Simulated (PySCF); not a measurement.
**HF/STO-3G run of Al2H4F2 (SMILES [F+]1[AlH2-][F+][AlH2-]1)**

Aim: the vertical ionisation energy of Al2H4F2 at HF/STO-3G, from 2 runs. 

The calculation is run with PySCF 2.14.0.

## Step 1: Starting point

The species is Al2H4F2 (8 atoms), meant as a singlet with charge 0. As SMILES, `[F+]1[AlH2-][F+][AlH2-]1`. The shape comes from GFN2-xTB, which is rough for such elements, and wasn't checked as a minimum.

Bond lengths: F1–Al2 1.822 Å, Al2–F3 1.833 Å, F1–Al4 1.832 Å, F3–Al4 1.822 Å, Al2–H5 1.529 Å, Al2–H6 1.528 Å, Al4–H7 1.529 Å, Al4–H8 1.528 Å. Some angles: F1–Al2–F3 79.8°, Al2–F1–Al4 100.2°, Al2–F3–Al4 100.2°, F1–Al4–F3 79.8°, F1–Al2–H5 109.2°, F1–Al2–H6 109.3°, F3–Al2–H5 108.8°, F3–Al2–H6 108.9°, F1–Al4–H7 108.9°, F1–Al4–H8 109.0°.

## Step 2: A single-point energy at HF/STO-3G

input.py reads:

```python
from pyscf import gto, scf

mol = gto.M(
    atom=[
    ('F', (-0.710580, 0.056820, 0.930870)),
    ('Al', (0.111850, 1.397850, 0.011200)),
    ('F', (0.706170, -0.056230, -0.932650)),
    ('Al', (-0.112580, -1.396820, -0.010170)),
    ('H', (-0.925500, 2.141030, -0.831140)),
    ('H', (1.265750, 1.950240, 0.846730)),
    ('H', (0.928050, -2.136920, 0.830230)),
    ('H', (-1.263170, -1.955960, -0.845080)),
],
    charge=0,
    verbose=3,
    max_memory=1860,
    basis='sto-3g',
)

mf = scf.RHF(mol)
mf.conv_tol = 1e-10
mf.kernel()
if not mf.converged:
    mf = mf.newton().run(mf.mo_coeff, mf.mo_occ)

e_tot = mf.e_tot
print('E = %.10f Eh' % e_tot)
```

On the command line:

```console
OMP_NUM_THREADS=1 python input.py
```

What it wrote:

```text
converged SCF energy = -676.63718434496
E = -676.6371843450 Eh
```

Wall time 0.85 s (1 thread of Arm Neoverse V1, shared host); peak memory 0.1 GiB.

## Step 3: The doublet cation

input.py reads:

```python
from pyscf import gto

mol = gto.Mole()
mol.atom = '''
F     -1.342802     0.107374     1.759089
Al     0.211366     2.641554     0.021165
F      1.334468    -0.106259    -1.762453
Al    -0.212745    -2.639607    -0.019219
H     -1.748942     4.045960    -1.570627
H      2.391921     3.685419     1.600088
H      1.753760    -4.038194     1.568907
H     -2.387045    -3.696229    -1.596970
'''
mol.max_memory = 1860
mol.verbose = 3
mol.spin = 1
mol.unit = 'bohr'
mol.charge = 1
mol.basis = 'sto-3g'
mol.build()

myscf = mol.UHF()
myscf.conv_tol = 1e-10
myscf.kernel()
if not myscf.converged:
    myscf = myscf.newton().run(myscf.mo_coeff, myscf.mo_occ)

energy = myscf.e_tot
print('E = %.10f Eh' % energy)
```

On the command line:

```console
OMP_NUM_THREADS=1 python input.py
```

What it wrote:

```text
converged SCF energy = -676.305737526716  <S^2> = 0.79505803  2S+1 = 2.0445616
E = -676.3057375267 Eh
```

Run time: 1.1 s. Hardware: 1 thread of Arm Neoverse V1, shared host; peak memory 0.12 GiB.

## Step 4: Results

Level: HF/STO-3G.

```
                                          quantity          value
                     singlet Al2H4F2: total energy  -676.63718 Eh
                    singlet Al2H4F2: dipole moment         0.02 D
                      singlet Al2H4F2: HOMO energy       -9.27 eV
                      singlet Al2H4F2: LUMO energy       11.14 eV
                    singlet Al2H4F2: HOMO–LUMO gap       20.42 eV
                      doublet cation: total energy  -676.30574 Eh
doublet cation: HOMO energy (highest over α and β)      -13.22 eV
 doublet cation: LUMO energy (lowest over α and β)       -8.76 eV
                              doublet cation: ⟨S²⟩          0.795
vertical ionisation energy (to the doublet cation)       9.019 eV
```

In words: Removing an electron at fixed nuclei costs 9.02 eV (208 kcal/mol). The negative HOMO energy of the first species, 9.27 eV, lies 0.25 eV above that difference. In a minimal basis such a difference can be off by several eV, whatever the method. Mulliken charges (doublet cation) run from -0.30 on F1 to +1.01 on Al2.
